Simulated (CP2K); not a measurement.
# PM6 run of InNH2F (SMILES [NH2][In][F])

What is the vertical doublet–quartet gap of InNH2F at PM6? 

Program for the calculation: CP2K 2026.2.

1 further run of the same task is left out (it didn't finish).

## (1) The system as given

The species is InNH2F (5 atoms), meant as a doublet with charge 0. SMILES: `[NH2][In][F]`. Geometry: a GFN2-xTB relaxation, a rough one for these elements and not checked as a minimum. This is one conformer, not always the lowest.

Bond lengths: N1–In2 2.237 Å, In2–F3 2.070 Å, N1–H4 1.018 Å, N1–H5 1.018 Å. Angles: N1–In2–F3 106.0°, In2–N1–H4 101.8°, In2–N1–H5 110.1°, H4–N1–H5 105.8°.

## (2) Energy and forces at PM6

mol.inp reads:

```
&GLOBAL
    PROJECT_NAME mol
    RUN_TYPE ENERGY_FORCE
    PRINT_LEVEL MEDIUM
&END GLOBAL

&FORCE_EVAL
    METHOD Quickstep
    &DFT
        MULTIPLICITY 2
        UKS T
        &QS
            METHOD PM6
            EPS_DEFAULT 1.0E-10
            &SE
                &COULOMB
                    CUTOFF [angstrom] 50
                    RC_RANGE [angstrom] 0
                &END COULOMB
                &EXCHANGE
                    CUTOFF [angstrom] 50
                    RC_RANGE [angstrom] 0
                &END EXCHANGE
            &END SE
        &END QS
        &POISSON
            PERIODIC NONE
            POISSON_SOLVER ANALYTIC
        &END POISSON
        &SCF
            SCF_GUESS ATOMIC
            EPS_SCF 1.0E-06
            MAX_SCF 150
            ADDED_MOS 2
            &DIAGONALIZATION
                ALGORITHM STANDARD
            &END DIAGONALIZATION
            &MIXING
                METHOD DIRECT_P_MIXING
                ALPHA 0.4
            &END MIXING
        &END SCF
        &PRINT
            &MOMENTS
                PERIODIC F
                REFERENCE COM
                MAX_MOMENT 1
            &END MOMENTS
            &MO ON
                ENERGIES T
                OCCUPATION_NUMBERS T
                NDIGITS 6
                &EACH
                    QS_SCF 0
                &END EACH
                ADD_LAST NUMERIC
            &END MO
            &HIRSHFELD OFF
            &END HIRSHFELD
        &END PRINT
    &END DFT
    &SUBSYS
        &CELL
            ABC 9.2 11.9 10
            PERIODIC NONE
        &END CELL
        &COORD
            N      0.105690     1.031680     0.009810
            In     0.157580    -0.929530     1.084950
            F      0.478830    -2.368780    -0.368100
            H      0.010480     0.735400    -0.959980
            H     -0.752570     1.531230     0.233320
        &END COORD
        &TOPOLOGY
            &CENTER_COORDINATES
            &END CENTER_COORDINATES
        &END TOPOLOGY
    &END SUBSYS
    &PRINT
        &FORCES ON
        &END FORCES
    &END PRINT
&END FORCE_EVAL
```

Started as:

```sh
$ OMP_NUM_THREADS=1 cp2k.psmp -i mol.inp -o mol.out
```

Standard output:

```text
CP2K| version string:                                       CP2K version 2026.2
[...]
 GLOBAL| Method name                                                        CP2K
[...]
 GLOBAL| Run type                                                   ENERGY_FORCE
[...]
                             - Atoms:                                          5
[...]
                             - Spherical basis functions:                     14
[...]
 Number of electrons:                                                          9
[...]
     1 P_Mix/Diag. 0.40E+00    0.0     0.59679497       -23.9044163197 -2.39E+01
[...]
    31 DIIS/Diag.  0.20E-06    0.0     0.00000093       -26.9254961705 -4.37E-13
  *** SCF run converged in    31 steps ***
  Core-core repulsion energy [eV]:                            549.45079310129813
  Core Hamiltonian energy [eV]:                             -1232.57343028635887
  Two-electron integral energy [eV]:                          -99.11474927850767
  Electronic energy [eV]:                                   -1282.13080492561267
  Total energy [eV]:                                         -732.68001182431465
  Atomic reference energy [eV]:                               730.96252136175292
  Heat of formation [kcal/mol]:                               -39.60627410073396
[...]
 SE_DIPOLE| Moment [Debye]          2.37351201      -1.52795551      -2.54552640
 SE_DIPOLE| Derivative [a.u.]       0.00000000       0.00000000       0.00000000
 ENERGY| Total FORCE_EVAL ( QS ) energy [hartree]            -26.925496170523108
 FORCES| Atomic forces [hartree/bohr]
 FORCES|   Atom     x               y               z               |f|
 FORCES|      1 -6.50558910E-03 -2.56477680E-02  7.95263249E-03   2.76292428E-02
 FORCES|      2  5.72553533E-03 -3.75476376E-03 -4.30675422E-02   4.36084074E-02
 FORCES|      3 -7.09959014E-03  2.98625342E-02  3.10525054E-02   4.36627212E-02
 FORCES|      4  2.44677669E-03  4.66448151E-03  2.37790811E-03   5.77914793E-03
 FORCES|      5  5.43286722E-03 -5.12448395E-03  1.68449619E-03   7.65597214E-03
 FORCES| Sum    -6.93889390E-18 -3.05311332E-16 -2.35922393E-16
 FORCES| Total atomic force                                       3.85904824E-16
[...]
```

It took 0.46 s on 1 thread of Arm Neoverse N1, shared host; peak memory 0.14 GiB.

## (3) The quartet, same level

qs.inp reads:

```
&GLOBAL
  PROJECT_NAME qs
  RUN_TYPE ENERGY_FORCE
  PRINT_LEVEL MEDIUM
&END GLOBAL
&FORCE_EVAL
  METHOD QUICKSTEP
  &DFT
    MULTIPLICITY 4
    UKS T
    &QS
      METHOD PM6
      EPS_DEFAULT 1.0E-10
      &SE
        &COULOMB
          CUTOFF [angstrom] 50
          RC_RANGE [angstrom] 0
        &END COULOMB
        &EXCHANGE
          CUTOFF [angstrom] 50
          RC_RANGE [angstrom] 0
        &END EXCHANGE
      &END SE
    &END QS
    &POISSON
      PERIODIC NONE
      POISSON_SOLVER ANALYTIC
    &END POISSON
    &SCF
      SCF_GUESS ATOMIC
      EPS_SCF 1.0E-06
      MAX_SCF 40
      &OT
        MINIMIZER CG
        PRECONDITIONER FULL_ALL
      &END OT
      &OUTER_SCF
        EPS_SCF 1.0E-06
        MAX_SCF 8
      &END OUTER_SCF
    &END SCF
    &PRINT
      &MOMENTS
        PERIODIC F
        REFERENCE COM
        MAX_MOMENT 1
      &END MOMENTS
      &MO_CUBES
        NLUMO 1
        NHOMO -1
        WRITE_CUBE F
      &END MO_CUBES
      &HIRSHFELD OFF
      &END HIRSHFELD
    &END PRINT
  &END DFT
  &SUBSYS
    &CELL
      ABC 9.2 11.9 10
      PERIODIC NONE
    &END CELL
    &COORD
      N      0.105690     1.031680     0.009810
      In     0.157580    -0.929530     1.084950
      F      0.478830    -2.368780    -0.368100
      H      0.010480     0.735400    -0.959980
      H     -0.752570     1.531230     0.233320
    &END COORD
    &TOPOLOGY
      &CENTER_COORDINATES
      &END CENTER_COORDINATES
    &END TOPOLOGY
  &END SUBSYS
  &PRINT
    &FORCES ON
    &END FORCES
  &END PRINT
&END FORCE_EVAL
```

Started as:

```sh
$ OMP_NUM_THREADS=1 cp2k.psmp qs.inp > qs.out
```

Standard output:

```text
CP2K| version string:                                       CP2K version 2026.2
[...]
 GLOBAL| Method name                                                        CP2K
[...]
 GLOBAL| Run type                                                   ENERGY_FORCE
[...]
                             - Atoms:                                          5
[...]
                             - Spherical basis functions:                     14
[...]
 Number of electrons:                                                         10
[...]
     1 OT CG       0.15E+00    0.0     0.18793645       -24.5375398960 -2.45E+01
[...]
    25 OT CG       0.10E+01    0.0     0.00000083       -26.8308878112 -6.66E-10
  *** SCF run converged in    25 steps ***
  Core-core repulsion energy [eV]:                            549.45079310129813
  Core Hamiltonian energy [eV]:                             -1224.63252856606437
  Two-electron integral energy [eV]:                         -109.84770395511991
  Electronic energy [eV]:                                   -1279.55638054362430
  Total energy [eV]:                                         -730.10558744232628
  Atomic reference energy [eV]:                               730.96252136175292
  Heat of formation [kcal/mol]:                                19.76136720340221
[...]
 SE_DIPOLE| Moment [Debye]          2.10420614      -6.25053189      -0.57312387
 SE_DIPOLE| Derivative [a.u.]       0.00000000       0.00000000       0.00000000
 *** WARNING in qs_scf_post_se.F:140 :: Printing of MO cube files not ***
 *** implemented for Semi-Empirical method.                           ***
 ENERGY| Total FORCE_EVAL ( QS ) energy [hartree]            -26.830887811261590
 FORCES| Atomic forces [hartree/bohr]
 FORCES|   Atom     x               y               z               |f|
 FORCES|      1 -4.00956755E-02 -1.14915486E-02 -2.06790751E-02   4.65547315E-02
 FORCES|      2  1.55973837E-02 -4.97546528E-02 -1.53297478E-03   5.21646802E-02
 FORCES|      3 -6.61466364E-03  3.07993578E-02  2.43485710E-02   3.98146597E-02
 FORCES|      4  1.51583259E-02  1.65166318E-02 -3.54479030E-03   2.26966850E-02
 FORCES|      5  1.59546295E-02  1.39302118E-02  1.40826919E-03   2.12269692E-02
 FORCES| Sum     0.00000000E+00 -1.94289029E-16  2.56739074E-16
 FORCES| Total atomic force                                       3.21967668E-16
[...]
```

It took 2 s on 1 thread of Arm Neoverse N1, shared host; peak memory 0.14 GiB.

## (4) Outcome

At PM6:

| quantity | value |
| --- | --- |
| doublet: total energy | -26.92550 Eh |
| doublet: dipole moment | 3.80 D |
| doublet: HOMO energy (highest over α and β) | -10.13 eV |
| doublet: LUMO energy (lowest over α and β) | -0.80 eV |
| doublet: heat of formation at this unrelaxed shape | -39.6 kcal/mol |
| doublet: largest force on an atom | 2.245 eV/Å |
| quartet: total energy | -26.83089 Eh |
| quartet: dipole moment | 6.62 D |
| quartet: heat of formation at this unrelaxed shape | 19.8 kcal/mol |
| quartet: largest force on an atom | 2.682 eV/Å |
| vertical energy of the quartet above the doublet | 2.574 eV |

At this shape the quartet lies 2.57 eV (248 kJ/mol) above the doublet. The largest force (doublet) is 2.25 eV/Å: the shape isn't a stationary point for this species at this level.
